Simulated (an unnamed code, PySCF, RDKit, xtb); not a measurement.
# NbN3H6S: ranking a sample of isomers

A sample of isomers of NbN3H6S is drawn. Aim: find which of them has the lowest free energy at 298.15 K, then its properties. The sample is small against all isomers, and the most stable one of this formula need not be in it. One structure proposed beforehand is put among the starts (marked given), to see whether the search confirms or beats it.

Plan: many cheap relaxations first (GFN2-xTB), then density-functional screening, relaxation at PBE0-D4/def2-SVP, vibrations (at GFN2-xTB) and a final energy. The numbers are computed, not measured.

1 further run of the same task is left out (set aside as unsound or not needed).

## 1. Candidates

Isomers were drawn by moving bonds and hydrogen atoms under normal valences; this is a sample, not all of them. O–O, O–halogen and N–halogen bonds and N–N–N chains are not drawn. That gives 1 candidate.

```
label                       SMILES     spin
 c055  [NH2][Nb]([NH2])([NH2])=[S]  singlet
```

Candidates are built by distance geometry, with a force field where one applies, in up to four conformers (letters a to d). 6 more come from a given structure, shaken or with two atoms exchanged.

## 2. Cheap relaxation of all starts

All 8 starts are relaxed the same way. One of them, c933 (given structure with two atoms exchanged), in full:

File start.xyz:

```xyz
11
c933
N     -1.490000     0.952200    -0.702700
N      0.021000    -0.655000     1.852800
N      1.304300    -0.951300    -1.371200
Nb     1.552900     1.968200     0.299300
S      0.331100     0.349300     0.027200
H     -2.177200     1.086000     0.107200
H     -1.878700     0.225100    -1.307700
H      1.042300    -0.792200     2.266100
H     -0.436400     0.027100     2.543000
H      1.207200    -0.476500    -2.269100
H      0.588800    -1.789900    -1.424200
```

On the command line:

```console
$ xtb start.xyz --gfn 2 --opt
```

Standard output, shortened:

```text
* xtb version 6.7.1
[...]
          :  # basis functions                  38          :
[...]
          :  # electrons                        32          :
[...]
          :  Hamiltonian                  GFN2-xTB          :
[...]
          :  net charge                          0          :
          :  unpaired electrons                  0          :
[...]
   *** convergence criteria satisfied after 114 iterations ***
[...]
   *** GEOMETRY OPTIMIZATION CONVERGED AFTER 48 ITERATIONS ***
[...]
   *** convergence criteria satisfied after 4 iterations ***
[...]
         ::                     SUMMARY                     ::
         :::::::::::::::::::::::::::::::::::::::::::::::::::::
         :: total energy             -16.800977544839 Eh    ::
         :: gradient norm              0.000433389800 Eh/a0 ::
         :: HOMO-LUMO gap              0.001688424663 eV    ::
         ::.................................................::
         :: SCC energy               -16.915345952326 Eh    ::
         :: -> isotropic ES            0.025998186116 Eh    ::
         :: -> anisotropic ES         -0.002991546798 Eh    ::
         :: -> anisotropic XC          0.013852218903 Eh    ::
         :: -> dispersion             -0.010582871679 Eh    ::
         :: repulsion energy           0.114368407487 Eh    ::
         :: add. restraining           0.000000000000 Eh    ::
         :: total charge              -0.000000000002 e     ::
         :::::::::::::::::::::::::::::::::::::::::::::::::::::
[...]
        16        0.8996           -0.3014604              -8.2032 (HOMO)
        17        0.8674           -0.3013984              -8.2015 (LUMO)
[...]
     #   Z          covCN         q      C6AA      α(0)
     1   7          2.733    -0.288    27.411     7.776
     2   7          2.616    -0.421    30.969     8.265
     3   7          2.711    -0.438    31.434     8.327
     4  41          0.827     0.203  1179.420    94.574
     5  16          3.269     0.052   138.964    19.841
     6   1          0.863     0.191     1.153     1.682
     7   1          0.862     0.173     1.254     1.754
     8   1          0.860     0.135     1.510     1.925
     9   1          0.860     0.138     1.484     1.908
    10   1          0.860     0.121     1.614     1.990
    11   1          0.860     0.134     1.519     1.931
[...]
     #   Z sym  total        # sym  WBO       # sym  WBO       # sym  WBO
 ---------------------------------------------------------------------------
     1   7      3.235 --     5      1.052     7      0.943     6      0.933
                             4      0.233
     2   7      3.045 --     8      0.967     9      0.935     5      0.876
                             4      0.132
     3   7      3.115 --    10      0.965    11      0.950     5      0.755
                             4      0.320
     4  41      1.425 --     5      0.647     3      0.320     1      0.233
                             2      0.132
     5  16      3.364 --     1      1.052     2      0.876     3      0.755
                             4      0.647
     6   1      0.963 --     1      0.933
     7   1      0.970 --     1      0.943
     8   1      0.982 --     2      0.967
[...]
molecular dipole:
                 x           y           z       tot (Debye)
 q only:        0.194       0.645       0.015
   full:        0.199       0.623      -0.167       1.716
molecular quadrupole (traceless):
[...]
          | TOTAL ENERGY              -16.800977544839 Eh   |
          | GRADIENT NORM               0.000433389800 Eh/α |
          | HOMO-LUMO GAP               0.001688424663 eV   |
           -------------------------------------------------
[...]
```

## 3. What the search left

8 of the 8 relaxations converged; 3 ended on a minimum already found. 5 distinct structures remain:

| label | start | SMILES after | spin | energy (kcal/mol) | note |
| --- | --- | --- | --- | --- | --- |
| c622 | altered | [NH2][Nb]([NH2])([NH2])=[S] | singlet | 0.0 |  |
| c055a | given | [NH2][Nb]([NH2])([NH2])=[S] | singlet | 2.1 |  |
| c253 | altered | [N][Nb]([NH2])[NH2].[SH2] ‡ | singlet | 72.7 | loosely bound |
| c933 | altered | [NH2][S]([NH2])([NH2])[Nb] ‡ | singlet | 79.1 |  |
| c571 | altered | [NH2][S]([NH2])([NH2])[Nb] ‡ | triplet | 80.3 |  |

‡ marks the bonded skeleton alone, with all bonds drawn single: no Lewis structure was assigned that passes a check against the bond lengths.

GFN2-xTB has no spin polarisation, so it can't rank spin states and is rough for open shells.

## 4. Single points on the low minima

A choice of the minima (the low ones first, few conformers of a pattern, up to a cap) and the lowest that fell apart get a single point at r2SCAN-D4/def2-SVP on the tight-binding geometry, and one at HF/STO-3G for comparison. The lowest singlets are also tried as triplets at the same geometry (label ending in t). The first, c055a:

File input.yaml:

```yaml
crystal:
  periodic: [false, false, false]
  atoms:
    - {symbol: N, position_ang: [-1.710309, 0.839525, -0.424315]}
    - {symbol: N, position_ang: [0.232151, -0.521527, 1.757846]}
    - {symbol: N, position_ang: [1.148182, -0.912425, -1.304086]}
    - {symbol: Nb, position_ang: [0.115285, 0.218038, -0.080886]}
    - {symbol: S, position_ang: [1.294455, 2.112111, -0.039372]}
    - {symbol: H, position_ang: [-2.014440, 1.813435, -0.476644]}
    - {symbol: H, position_ang: [-2.515919, 0.253899, -0.655035]}
    - {symbol: H, position_ang: [1.000566, -1.081769, 2.127727]}
    - {symbol: H, position_ang: [-0.388138, -0.293319, 2.534551]}
    - {symbol: H, position_ang: [2.046668, -0.672724, -1.726015]}
    - {symbol: H, position_ang: [0.856800, -1.812244, -1.693069]}
basis:
  gaussian:
    orbitals: def2-SVP
scf:
  lower_state_search: off
hamiltonian:
  xc: {name: r2SCAN}
  dispersion: d4
output:
  orbitals: {seedname: orbitals}
```

On the command line:

```console
$ dft run input.yaml --threads 2 --pin off --max-ram 5220MiB --events-out events.jsonl --progress --plain --runs-dir runs
```

Standard output, shortened:

```text
Warning: RAYON_NUM_THREADS=2 ignored (pool sized by the plan → 2); use --threads N
Functional definition: r2SCAN
  name "r2SCAN"
[...]
1346 factors; their error is unknown
[...]
mean field -16948.78866488 eV, -622.8564951328 hartree, gradient 8.4e-6 eV, S^2 0.000000; 0 other end points of the search recorded, 0 dependent functions left out
reference -16948.78869431 eV, -622.8564962144 hartree; 28, 28 occupied and 93, 93 virtual orbitals, 1346 factors
Total energy: -16948.86023683 eV, -622.8591253535 hartree
Checks for a lower state left out: stability, starts, cluster_reference, orbital_swaps, neighbouring_geometries, increment
```

It took 3.3 s on 2 threads of Arm Neoverse V1, shared host; peak memory 0.16 GiB.

Relative energies in kcal/mol, each column from its lowest structure that stays in one piece:

| label | SMILES | spin | GFN2-xTB | HF/STO-3G | r2SCAN-D4/def2-SVP |
| --- | --- | --- | --- | --- | --- |
| c622 | [NH2][Nb]([NH2])([NH2])=[S] | singlet | 0.0 | 0.0 | 0.0 |
| c055a | [NH2][Nb]([NH2])([NH2])=[S] | singlet | 2.1 | 3.7 | 1.9 |
| c622t | [NH2][Nb]([NH2])([NH2])=[S] | triplet | – | – | 79.5 |
| c253 | [N][Nb]([NH2])[NH2].[SH2] ‡ | singlet | 72.7 | 103.9 | 86.0 |
| c253t | [N][Nb]([NH2])[NH2].[SH2] ‡ | triplet | – | – | 134.5 |
| c933 | [NH2][S]([NH2])([NH2])[Nb] ‡ | singlet | 79.1 | 357.5 | 303.9 |

‡ marks the bonded skeleton alone, with all bonds drawn single: no Lewis structure was assigned that passes a check against the bond lengths.

## 5. Refinement at PBE0-D4/def2-SVP

3 candidates are relaxed at PBE0-D4/def2-SVP (chosen among the lowest in one piece, with other spins of them). The first, c055a:

input.yaml: that of step 4 with these lines changed.

```diff
@@ -3,3 +3,3 @@
   atoms:
-    - {symbol: N, position_ang: [-1.710309, 0.839525, -0.424315]}
+    - {symbol: "N", position_ang: [-1.710309, 0.839525, -0.424315]}
     - {symbol: N, position_ang: [0.232151, -0.521527, 1.757846]}
@@ -17,8 +17,8 @@
     orbitals: def2-SVP
+hamiltonian:
+  xc: {name: PBE0}
+  dispersion: d4
 scf:
-  lower_state_search: off
-hamiltonian:
-  xc: {name: r2SCAN}
-  dispersion: d4
-output:
-  orbitals: {seedname: orbitals}
+  lower_state_search: "off"
+relax:
+  f_tol: 0.006
```

On the command line:

```console
$ dft run input.yaml --threads 2 --pin off --max-ram 5220MiB --events-out events.jsonl --progress --plain --runs-dir runs
```

Standard output, shortened:

```text
Warning: RAYON_NUM_THREADS=2 ignored (pool sized by the plan → 2); use --threads N
[...]
Functional definition: PBE0
  name "PBE0"
[...]
1332 factors; integrals over basis functions are off by at most 4.3e-4 eV
[...]
mean field -16941.53049469 eV, -622.5897622980 hartree, gradient 4.9e-6 eV, S^2 0.000000; 0 other end points of the search recorded, 0 dependent functions left out
[...]
reference -16941.53055580 eV, -622.5897645438 hartree; 28, 28 occupied and 93, 93 virtual orbitals, 1332 factors
relax step   1: F+E_penalty+E_count = -16941.77552093 eV  Δ(F+E_penalty+E_count) = +0.000e0 eV  max|allowed force component| = 2.590e0 eV/Å  Δτ_max = 0.0000 Å  (18 SCF iters, accepted)
[...]
relax step   5: F+E_penalty+E_count = -16942.02295323 eV  Δ(F+E_penalty+E_count) = -4.098e-3 eV  max|allowed force component| = 2.828e-1 eV/Å  Δτ_max = 0.0191 Å  (23 SCF iters, accepted)
[...]
Atom 2 at     0.917828    -0.904799    -1.345389 Å, force     0.000947     0.000194     0.000100 eV/Å
Atom 3 at     0.263603     0.360503     0.011219 Å, force    -0.001616    -0.001940     0.000037 eV/Å
Atom 4 at     1.509360     2.124752     0.057526 Å, force     0.000242     0.000406     0.000536 eV/Å
Atom 5 at    -1.987294     1.774889    -0.322798 Å, force     0.000559    -0.000671     0.000151 eV/Å
Atom 6 at    -2.216949     0.270224    -0.989620 Å, force     0.000690    -0.000506     0.000551 eV/Å
Atom 7 at     0.997088    -0.405717     2.471437 Å, force    -0.000307    -0.000249     0.000214 eV/Å
Atom 8 at    -0.521796    -1.009849     2.171844 Å, force     0.000455     0.000478    -0.000759 eV/Å
Atom 9 at     1.524405    -0.655821    -2.123294 Å, force    -0.000997     0.000249    -0.000229 eV/Å
Atom 10 at     0.891464    -1.917037    -1.245710 Å, force    -0.000841     0.000554     0.000042 eV/Å
Dipole moment:    -0.528966    -0.749879    -0.019437 e Å
Checks for a lower state left out: stability, starts, cluster_reference, orbital_swaps, neighbouring_geometries, increment
```

It took 57 s on 2 threads of Arm Neoverse V1, shared host; peak memory 0.26 GiB.

Energy change by step (eV): 0.0000, -0.1883, -0.2350, -0.2433, -0.2474, -0.2495, -0.2612, -0.2857, -0.2593, -0.3064, -0.3243, -0.3397, -0.3400, -0.3418, -0.3478, -0.3478.

After the run. Bond lengths: N1–Nb4 1.967 Å, N2–Nb4 1.967 Å, N3–Nb4 1.967 Å, Nb4–S5 2.160 Å, N1–H6 1.017 Å, N1–H7 1.017 Å, N2–H8 1.017 Å, N2–H9 1.017 Å, N3–H10 1.017 Å, N3–H11 1.017 Å. Some angles: N1–Nb4–N2 108.5°, N1–Nb4–N3 108.6°, N1–Nb4–S5 110.4°, N2–Nb4–N3 108.5°, N2–Nb4–S5 110.4°, N3–Nb4–S5 110.4°, Nb4–N1–H6 124.6°, Nb4–N1–H7 124.3°, Nb4–N2–H8 124.6°, Nb4–N2–H9 124.3°.

## 6. Ranking at PBE0-D4/def2-SVP

```
label     spin  r2SCAN-D4/def2-SVP (kcal/mol)  PBE0-D4/def2-SVP, relaxed (kcal/mol)     time                   note
 c622  singlet                            0.0                                   0.0     35 s  same minimum as c055a
c055a  singlet                            1.9                                   0.0     57 s                       
c622t  triplet                           79.5                                  54.1  6.4 min
```

c622: Bond lengths: N1–Nb4 1.967 Å, N2–Nb4 1.967 Å, N3–Nb4 1.967 Å, Nb4–S5 2.160 Å, N1–H6 1.017 Å, N1–H7 1.017 Å, N2–H8 1.017 Å, N2–H9 1.017 Å, N3–H10 1.017 Å, N3–H11 1.017 Å. Some angles: N1–Nb4–N2 108.5°, N1–Nb4–N3 108.5°, N1–Nb4–S5 110.4°, N2–Nb4–N3 108.5°, N2–Nb4–S5 110.4°, N3–Nb4–S5 110.4°, Nb4–N1–H6 124.6°, Nb4–N1–H7 124.3°, Nb4–N2–H8 124.6°, Nb4–N2–H9 124.3°.

c055a: Bond lengths: N1–Nb4 1.967 Å, N2–Nb4 1.967 Å, N3–Nb4 1.967 Å, Nb4–S5 2.160 Å, N1–H6 1.017 Å, N1–H7 1.017 Å, N2–H8 1.017 Å, N2–H9 1.017 Å, N3–H10 1.017 Å, N3–H11 1.017 Å. Some angles: N1–Nb4–N2 108.5°, N1–Nb4–N3 108.6°, N1–Nb4–S5 110.4°, N2–Nb4–N3 108.5°, N2–Nb4–S5 110.4°, N3–Nb4–S5 110.4°, Nb4–N1–H6 124.6°, Nb4–N1–H7 124.3°, Nb4–N2–H8 124.6°, Nb4–N2–H9 124.3°.

c622t: Bond lengths: N1–Nb4 1.972 Å, N2–Nb4 1.971 Å, N3–Nb4 1.971 Å, Nb4–S5 2.400 Å, N1–H6 1.020 Å, N1–H7 1.018 Å, N2–H8 1.020 Å, N2–H9 1.018 Å, N3–H10 1.018 Å, N3–H11 1.020 Å. Some angles: N1–Nb4–N2 121.1°, N1–Nb4–N3 105.5°, N1–Nb4–S5 103.4°, N2–Nb4–N3 104.8°, N2–Nb4–S5 105.3°, N3–Nb4–S5 117.5°, Nb4–N1–H6 123.2°, Nb4–N1–H7 127.7°, Nb4–N2–H8 123.2°, Nb4–N2–H9 127.7°.

## 7. Are they minima? Harmonic frequencies

The lowest few in one piece go on as finalists. In this search the thermal terms come from GFN2-xTB at its own nearest minimum. The first, c055a:

File start.xyz:

```xyz
11
c055a
N     -1.592665     0.842845    -0.426035
N      0.280257    -0.536988     1.761523
N      0.917828    -0.904799    -1.345389
Nb     0.263603     0.360503     0.011219
S      1.509360     2.124752     0.057526
H     -1.987294     1.774889    -0.322798
H     -2.216949     0.270224    -0.989620
H      0.997088    -0.405717     2.471437
H     -0.521796    -1.009849     2.171844
H      1.524405    -0.655821    -2.123294
H      0.891464    -1.917037    -1.245710
```

On the command line:

```console
$ xtb start.xyz --gfn 2 --ohess tight
```

Standard output, shortened:

```text
* xtb version 6.7.1
[...]
          :  # basis functions                  38          :
[...]
          :  # electrons                        32          :
[...]
          :  Hamiltonian                  GFN2-xTB          :
[...]
          :  net charge                          0          :
          :  unpaired electrons                  0          :
[...]
   *** convergence criteria satisfied after 32 iterations ***
[...]
   *** GEOMETRY OPTIMIZATION CONVERGED AFTER 25 ITERATIONS ***
[...]
   *** convergence criteria satisfied after 3 iterations ***
[...]
         ::                     SUMMARY                     ::
         :::::::::::::::::::::::::::::::::::::::::::::::::::::
         :: total energy             -16.927029201381 Eh    ::
         :: gradient norm              0.000650950398 Eh/a0 ::
         :: HOMO-LUMO gap              2.555947927064 eV    ::
         ::.................................................::
         :: SCC energy               -17.069010543047 Eh    ::
         :: -> isotropic ES            0.051147413265 Eh    ::
         :: -> anisotropic ES          0.001484776874 Eh    ::
         :: -> anisotropic XC          0.002750481104 Eh    ::
         :: -> dispersion             -0.007575444410 Eh    ::
         :: repulsion energy           0.141981341665 Eh    ::
         :: add. restraining           0.000000000000 Eh    ::
         :: total charge              -0.000000000000 e     ::
         :::::::::::::::::::::::::::::::::::::::::::::::::::::
[...]
        16        2.0000           -0.3794853             -10.3263 (HOMO)
        17                         -0.2855553              -7.7704 (LUMO)
[...]
molecular dipole:
                 x           y           z       tot (Debye)
 q only:       -0.631      -0.893      -0.024
   full:       -1.383      -1.959      -0.052       6.096
molecular quadrupole (traceless):
[...]
          | TOTAL ENERGY              -16.927029202023 Eh   |
          | TOTAL ENTHALPY            -16.845632904038 Eh   |
          | TOTAL FREE ENERGY         -16.890371718122 Eh   |
          | GRADIENT NORM               0.000651518048 Eh/α |
[...]
```

## 8. Thermal terms of the finalists

As xtb prints them, at 298.15 K, with its own treatment of low modes:

```
label                        SMILES     spin  lowest mode (cm⁻¹)  zero-point (kcal/mol)  G − E (kcal/mol)
c055a   [NH2][Nb]([NH2])([NH2])=[S]  singlet                 110                   44.2              23.0
c622t  [NH2][Nb]([NH2])([NH2])[S] ‡  triplet                  83                   43.4              21.0
```

‡ marks the bonded skeleton alone, with all bonds drawn single: no Lewis structure was assigned that passes a check against the bond lengths.

## 9. Last filter: a higher level

Single points at CCSD(T)/def2-SVP + MP2/def2-TZVPP - MP2/def2-SVP on the refined geometries decide the order.

c055a, CCSD(T)/def2-SVP:

File input.yaml:

```yaml
crystal:
  periodic: [false, false, false]
  atoms:
    - {symbol: N, position_ang: [-1.592665, 0.842845, -0.426035]}
    - {symbol: N, position_ang: [0.280257, -0.536988, 1.761523]}
    - {symbol: "N", position_ang: [0.917828, -0.904799, -1.345389]}
    - {symbol: Nb, position_ang: [0.263603, 0.360503, 0.011219]}
    - {symbol: S, position_ang: [1.509360, 2.124752, 0.057526]}
    - {symbol: H, position_ang: [-1.987294, 1.774889, -0.322798]}
    - {symbol: H, position_ang: [-2.216949, 0.270224, -0.989620]}
    - {symbol: H, position_ang: [0.997088, -0.405717, 2.471437]}
    - {symbol: H, position_ang: [-0.521796, -1.009849, 2.171844]}
    - {symbol: H, position_ang: [1.524405, -0.655821, -2.123294]}
    - {symbol: H, position_ang: [0.891464, -1.917037, -1.245710]}
basis:
  gaussian:
    orbitals: def2-SVP
correlation:
  method: ccsd_t
  frozen_orbitals: {S: 5, Nb: 0, H: 0, "N": 1}
```

On the command line:

```console
$ dft run input.yaml --threads 2 --pin off --max-ram 5220MiB --events-out events.jsonl --progress --plain --runs-dir runs
```

Standard output, shortened:

```text
Warning: RAYON_NUM_THREADS=2 ignored (pool sized by the plan → 2); use --threads N
Functional definition: HF
  name "HF"
[...]
1226 factors; integrals over basis functions are off by at most 1.3e-3 eV
[...]
mean field -16887.75755481 eV, -620.6136432061 hartree, gradient 1.7e-6 eV, S^2 0.000000; 0 other end points of the search recorded, 0 dependent functions left out
8 core orbitals not correlated: weight in the atoms' cores, before any rotation towards them, 1.000 or more for the frozen orbitals, at most 0.000 for the correlated occupied ones
reference -16887.75755481 eV, -620.6136432061 hartree; 20, 20 occupied and 93, 93 virtual orbitals, 1226 factors
second order -27.10396187 eV of doubles, -0.00000000 eV of singles
cycle   1  -26.00294915 eV  change     1.1e0 eV  update   2.4e-1
[...]
cycle  12  -27.32468329 eV  change   -6.1e-6 eV  update   1.9e-5
perturbative correction -1.28104554 eV, -0.0470775554 hartree
Total energy: -16916.36328364 eV, -621.6648843510 hartree
```

It took 34 s on 2 threads of Arm Neoverse V1, shared host; peak memory 0.8 GiB.

## 10. c055a at MP2/def2-TZVPP

input.yaml: that of step 9 with these lines changed.

```diff
@@ -1 +1,3 @@
+basis:
+  gaussian: {orbitals: def2-TZVPP}
 crystal:
@@ -5,3 +7,3 @@
     - {symbol: N, position_ang: [0.280257, -0.536988, 1.761523]}
-    - {symbol: "N", position_ang: [0.917828, -0.904799, -1.345389]}
+    - {symbol: N, position_ang: [0.917828, -0.904799, -1.345389]}
     - {symbol: Nb, position_ang: [0.263603, 0.360503, 0.011219]}
@@ -14,7 +16,2 @@
     - {symbol: H, position_ang: [0.891464, -1.917037, -1.245710]}
-basis:
-  gaussian:
-    orbitals: def2-SVP
-correlation:
-  method: ccsd_t
-  frozen_orbitals: {S: 5, Nb: 0, H: 0, "N": 1}
+correlation: {method: mp2, frozen_orbitals: {S: 5, Nb: 0, H: 0, "N": 1}}
```

On the command line:

```console
$ dft run input.yaml --threads 2 --pin off --max-ram 5220MiB --events-out events.jsonl --progress --plain --runs-dir runs
```

Standard output:

```text
Warning: RAYON_NUM_THREADS=2 ignored (pool sized by the plan → 2); use --threads N
[... 2 set-up lines as earlier in the session ...]
  exchange = exact_x
  correlation = 0
1666 factors; integrals over basis functions are off by at most 1.0e-3 eV
mean field evaluation 1: about -16888.9215 eV, gradient 6.5e1 eV
mean field evaluation 2: about -16889.1337 eV, gradient 6.5e1 eV
mean field evaluation 4: about -16897.1627 eV, gradient 1.2e1 eV
mean field evaluation 8: about -16897.5255 eV, gradient 1.0e0 eV
mean field evaluation 16: about -16897.5297 eV, gradient 9.7e-6 eV
mean field -16897.52966567 eV, -620.9727616565 hartree, gradient 9.7e-6 eV, S^2 0.000000; 0 other end points of the search recorded, 0 dependent functions left out
8 core orbitals not correlated: weight in the atoms' cores, before any rotation towards them, 1.000 or more for the frozen orbitals, at most 0.000 for the correlated occupied ones
reference -16897.52966567 eV, -620.9727616565 hartree; 20, 20 occupied and 247, 247 virtual orbitals, 1666 factors
second order -35.56476177 eV of doubles, -0.00000000 eV of singles
Total energy: -16933.09442745 eV, -622.2797425450 hartree
```

Run time: 9.9 s. Hardware: 2 threads of Arm Neoverse V1, shared host; peak memory 0.72 GiB.

(Part 1 of 2 ends here.)
